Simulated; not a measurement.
**C2H3FGe (SMILES C#[C][GeH2][F]): CCSD(T)/cc-pVDZ**

What is the vertical singlet–triplet gap of C2H3FGe at CCSD(T)/cc-pVDZ? 

The results are computed with an electronic-structure code.

63 further runs of the same task are left out: 63 set aside as unsound or not needed. Runs told in other sessions of the task aren't counted.

## 1. Starting point

The species is C2H3FGe (7 atoms), meant as a singlet with charge 0. As SMILES, `C#[C][GeH2][F]`. The shape is that of a PBE0-D4/def2-TZVP optimisation.

Bond lengths: C1–C2 1.205 Å, C2–Ge3 1.891 Å, Ge3–F4 1.737 Å, C1–H5 1.066 Å, Ge3–H6 1.530 Å, Ge3–H7 1.530 Å. Angles: C1–C2–Ge3 178.5°, C2–Ge3–F4 106.8°, C2–C1–H5 179.5°, C2–Ge3–H6 111.0°, C2–Ge3–H7 111.0°, F4–Ge3–H6 106.5°, F4–Ge3–H7 106.5°, H6–Ge3–H7 114.4°.

## 2. The energy at CCSD(T)/cc-pVDZ

Input file molecule.yaml:

```yaml
crystal:
  periodic: [false, false, false]
  atoms:
    - symbol: C
      position_ang: [1.589600, -1.011400, 0.749400]
    - symbol: C
      position_ang: [0.653200, -0.399300, 0.302800]
    - symbol: Ge
      position_ang: [-0.795200, 0.603200, -0.384600]
    - symbol: F
      position_ang: [-1.928600, -0.538300, -1.040400]
    - symbol: H
      position_ang: [2.414700, -1.560800, 1.142300]
    - symbol: H
      position_ang: [-1.525800, 1.349500, 0.733200]
    - symbol: H
      position_ang: [-0.346600, 1.489200, -1.548300]
basis:
  gaussian: {orbitals: cc-pVDZ}
correlation: {method: ccsd_t, frozen_orbitals: {C: 1, F: 1, Ge: 9, H: 0}}
accuracy: high
scf: {omitted_lower_state_checks: [cluster_reference, increment]}
```

Command:

```
$ dft run molecule.yaml --threads 1 --pin off --max-ram 2610MiB --events-out events.jsonl --progress --plain --runs-dir runs
```

The program printed (excerpt; [...] marks lines left out):

```text
Warning: RAYON_NUM_THREADS=1 ignored (pool sized by the plan → 1); use --threads N
Functional definition: HF
  name "HF"
[...]
1814 factors; integrals over basis functions are off by at most 4.7e-9 eV
[...]
mean field -61286.36401425 eV, -2252.2323361340 hartree, gradient 2.2e-8 eV, S^2 0.000000; 0 other end points of the search recorded, 0 dependent functions left out
12 core orbitals not correlated: weight in the atoms' cores, before any rotation towards them, 1.000 or more for the frozen orbitals, at most 0.000 for the correlated occupied ones
reference -61286.36401425 eV, -2252.2323361340 hartree; 16, 16 occupied and 56, 56 virtual orbitals, 1814 factors
second order -14.96695852 eV of doubles, -0.00000000 eV of singles
cycle   1  -15.13973855 eV  change   -1.7e-1 eV  update   1.0e-1
[...]
cycle  21  -15.72070612 eV  change   -2.2e-9 eV  update   1.5e-9
perturbative correction -0.50534597 eV, -0.0185711218 hartree
Total energy: -61302.59006633 eV, -2252.8286325498 hartree
Checks for a lower state left out: cluster_reference, increment
```

Wall time 8.7 s (1 thread of AMD EPYC 9R45 (Zen 5), shared host); peak memory 0.46 GiB.

## 3. The triplet

Input file run.yaml:

```yaml
crystal:
  periodic: [false, false, false]
  atoms:
    - {symbol: C, position_ang: [1.589600, -1.011400, 0.749400]}
    - {symbol: C, position_ang: [0.653200, -0.399300, 0.302800]}
    - {symbol: Ge, position_ang: [-0.795200, 0.603200, -0.384600]}
    - {symbol: F, position_ang: [-1.928600, -0.538300, -1.040400]}
    - {symbol: H, position_ang: [2.414700, -1.560800, 1.142300]}
    - {symbol: H, position_ang: [-1.525800, 1.349500, 0.733200]}
    - {symbol: H, position_ang: [-0.346600, 1.489200, -1.548300]}
basis:
  gaussian: {orbitals: cc-pVDZ}
magnetization: {spin_polarized: true, initial_magnetization: 2}
correlation: {method: ccsd_t, frozen_orbitals: {C: 1, F: 1, Ge: 9, H: 0}}
accuracy: high
scf: {omitted_lower_state_checks: [cluster_reference, increment]}
```

Command:

```
$ dft run run.yaml --threads 1 --pin off --max-ram 2610MiB --events-out events.jsonl --progress --plain --runs-dir runs
```

The program printed (excerpt; [...] marks lines left out):

```text
Warning: RAYON_NUM_THREADS=1 ignored (pool sized by the plan → 1); use --threads N
[... 2 set-up lines as earlier in the session ...]
[...]
1814 factors; integrals over basis functions are off by at most 4.7e-9 eV
[...]
mean field -61281.92576000 eV, -2252.0692332988 hartree, gradient 5.8e-8 eV, S^2 2.018171; 8 other end points of the search recorded, 0 dependent functions left out
12 core orbitals not correlated: weight in the atoms' cores, before any rotation towards them, 1.000 or more for the frozen orbitals, at most 0.000 for the correlated occupied ones
reference -61281.92576000 eV, -2252.0692332988 hartree; 17, 15 occupied and 55, 57 virtual orbitals, 1814 factors
second order -13.49422512 eV of doubles, -0.00000000 eV of singles
cycle   1  -14.12870090 eV  change   -6.3e-1 eV  update   9.7e-2
[...]
cycle  36  -14.72790742 eV  change   6.0e-11 eV  update   3.0e-9
perturbative correction -0.43544506 eV, -0.0160023108 hartree
Total energy: -61297.08911248 eV, -2252.6264762242 hartree
Checks for a lower state left out: cluster_reference, increment
```

Run time: 45 s. Hardware: 1 thread of AMD EPYC 9R45 (Zen 5), shared host; peak memory 0.85 GiB.

## 4. Outcome

Level: CCSD(T)/cc-pVDZ, 12 core orbitals frozen.

| quantity | value |
| --- | --- |
| singlet: total energy | -2252.82863 Eh |
| singlet: correlation energy (12 core orbitals frozen) | -596.3 mEh |
| singlet: (T) correction | -18.57 mEh |
| singlet: T1 diagnostic | 0.011 |
| triplet: total energy | -2252.62648 Eh |
| triplet: correlation energy (12 core orbitals frozen) | -557.2 mEh |
| triplet: (T) correction | -16.00 mEh |
| triplet: ⟨S²⟩ of the reference determinant | 2.018 |
| triplet: T1 diagnostic | 0.013 |
| vertical energy of the triplet above the singlet | 5.501 eV |

**Reading.** At this shape the triplet lies 5.50 eV (127 kcal/mol) above the singlet. The triples (singlet) make up 3.1 % of the correlation energy. The triples (triplet) make up 2.9 % of the correlation energy.
